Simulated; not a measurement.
# Ga2Se: one candidate structure, part 2 of 2

Aim: relax Ga2Se from this start, 2H molybdenite type (P6_3/mmc, No. 194), and see where it ends.

DFT PBE, scalar-relativistic, plane waves, PAW.

### Step 4. Full relaxation

input.yaml reads:

```yaml
crystal:
  lattice:
    - [3.735950168, 0.0, 0.0]
    - [-1.867975084, 3.2354277527, 0.0]
    - [0.0, 0.0, 10.9240063788]
  atoms:
    - { symbol: Ga, position: [0.3333333333, 0.6666666667, 0.5908705141] }
    - { symbol: Ga, position: [0.6666666667, 0.3333333333, 0.0908705141] }
    - { symbol: Ga, position: [0.3333333333, 0.6666666667, 0.9091294859] }
    - { symbol: Ga, position: [0.6666666667, 0.3333333333, 0.4091294859] }
    - { symbol: Se, position: [0.3333333333, 0.6666666667, 0.25] }
    - { symbol: Se, position: [0.6666666667, 0.3333333333, 0.75] }
basis:
  ecutwfc: 420
kpoints:
  mp_grid: { grid: [12, 12, 4] }
hamiltonian:
  xc: pbe
scf:
  occupations: { method: gaussian, width: 0.1 }
output:
  forces: true
  stress: true
  eigenvalues: true
  write_density: true
  write_potential: true
  elf: true
  volumetric_format: npy
relax:
  adjacent_minimum: "off"
  f_tol: 0.01
  max_steps: 80
  cell: { stress_tol: 0.05 }
```

Run with:

```sh
dft run input.yaml --threads 1 --pin off --max-ram 2560MiB --backend cpu --events-out ev --progress --plain --runs-dir out
```

The program printed, shortened:

```text
Warning: RAYON_NUM_THREADS=1 ignored (pool sized by the plan → 1); use --threads N
[...]
Pseudopotentials: kind: paw
Pseudopotential: Ga, paw, valence charge 13, recommended cutoff 420 eV (normal), Ga.paw
Pseudopotential: Se, paw, valence charge 16, recommended cutoff 420 eV (normal), Se.paw
Functional definition: PBE
[...]
Crystal: 6 atoms, lattice volume = 132.043 Å³
Basis set: ecut = 420 eV, 2569 PW (Γ), exchange–correlation on 50×50×150 points (8 copies of the dense FFT grid, shifted against one another)
Bands: 51, of which v1, the nominal top of the filled ones, is band 42 counted from 1 (41 counted from 0)
Symmetry: 24 space group operations
Space group: P63/mmc (ITA 194), of the structure as read, at distance tolerance 5.1e-5 Å
k-points: 57 of 576
[...]
        0.000000       0.000000      -0.022450
  P = ⅓ Tr σ = -0.0184 GPa (-0.184 kbar)
--- Band table (eV; the first three rows and the last of 57) ---
[...]
--- Relaxed structure (4 steps of the walk, 4 accepted, 1 SCFs on fresh bases) ---
  F+E_penalty+E_count = -26071.38759363 eV   max|allowed force component| = 3.134e-3 eV/Å   (the final SCF, on the basis selected at the relaxed cell)
  cell:  # Å, volume = 132.4747 Å³
    - [3.7443038031273583, 0.0, 0.0]
    - [-1.8721519015636792, 3.24266221299498, 0.0]
    - [0.0, 0.0, 10.91089266156577]
  atoms:
    - { symbol: Ga, position: [0.3333333333333333, 0.6666666666666666, 0.5896203453239159] }
    - { symbol: Ga, position: [0.6666666666666666, 0.3333333333333333, 0.08962034532391595] }
    - { symbol: Ga, position: [0.3333333333333333, 0.6666666666666666, 0.9103796546760843] }
    - { symbol: Ga, position: [0.6666666666666666, 0.3333333333333333, 0.41037965467608406] }
    - { symbol: Se, position: [0.3333333333333333, 0.6666666666666666, 0.25] }
    - { symbol: Se, position: [0.6666666666666666, 0.3333333333333333, 0.7500000000000001] }
```

It took 2.2 min on 1 thread of Arm Neoverse V1, shared host; peak memory 0.58 GiB.

The steps of the relaxation:

```csv
step,energy from step 1 (eV/cell),largest force component (eV/Å),pressure (GPa),volume (Å³)
1,0.0000,0.0939,0.36,132.04
2,-0.0016,0.0501,-0.24,132.86
3,-0.0027,0.0035,-0.06,132.68
4,-0.0029,0.0031,-0.02,132.47
5,-0.0030,0.0031,-0.02,132.47
```

Step 1 is the start. Step 5 repeats the geometry before it on a plane-wave basis chosen anew for that cell, so its energy need not be comparable with the rows above.

|  | before | after | change |
| --- | --- | --- | --- |
| a (Å) | 3.736 | 3.744 | +0.2 % |
| b (Å) | 3.736 | 3.744 | +0.2 % |
| c (Å) | 10.924 | 10.911 | -0.1 % |
| volume (Å³/atom) | 22.01 | 22.08 | +0.3 % |
| shortest distance (Å) | 2.770 | 2.781 | +0.4 % |
| space group (0.01 Å) | P6_3/mmc | P6_3/mmc | same |

Forces and stress were held to the start's 24 operations: a distortion of lower symmetry was not tested.

Density in a lattice plane of the grid's cell (edges 3.74 and 10.91 Å, at 0.333 of the third edge), which holds Ga and Se.

Ten even steps from '0' (0.08 e/Å³) to '9' (32.10 e/Å³):
```
00000000
00000000
00000000
00000100
00000950
00000100
00000000
00000000
00000000
00000000
00000210
00000950
00000000
00000000
00000000
00000000
00000000
00000940
00000210
00000000
```
Columns run along the first of these edges and rows up along the second, over one cell in 8 and 20 even steps from the bottom left corner. Atoms in the plane (fractional): Ga at (0.67, 0.09), Ga at (0.67, 0.41), Se at (0.67, 0.75).

ELF in the same plane.

Ten even steps from '0' (0.05) to '9' (0.78):
```
44432122
33321112
32247886
61289899
71298149
61289889
32247886
33321111
44432222
44444444
41243013
31132102
33332222
68752113
79862003
68752113
33332222
31132102
41243013
44444444
```
Columns run along the first of these edges and rows up along the second, over one cell in 8 and 20 even steps from the bottom left corner. Atoms in the plane (fractional): Ga at (0.67, 0.09), Ga at (0.67, 0.41), Se at (0.67, 0.75).

Both are smooth fields of the valence electrons: close to the nuclei they are not physical.

Maxima of ELF outside the ion cores: 0.80 in the shell around Se, 0.8 Å from Se.

### Step 5. Results

What follows sums up all 2 parts. Changes of volume or cell count from the first structure of part 1.

Formation energies count from the elements, computed with the same settings in runs not shown here.

```
                          quantity                                                                        value
                              cell  a = 3.744 Å, b = 3.744 Å, c = 10.911 Å, α = 90.00°, β = 90.00°, γ = 120.00°
                       space group                                                           P6_3/mmc (No. 194)
                            volume                                                                22.08 Å³/atom
                   gap on the mesh                                                                 none (metal)
formation energy from the elements                                                               -0.191 eV/atom
```

In words: The space group stayed P6_3/mmc, and from the first guess the volume went from 19.19 to 22.08 Å³/atom. With -0.19 eV/atom it lies under the elements, which doesn't yet make it stable against other compounds of them. The final runs have no spin polarisation, so no magnetic state was tried and one may lie lower.
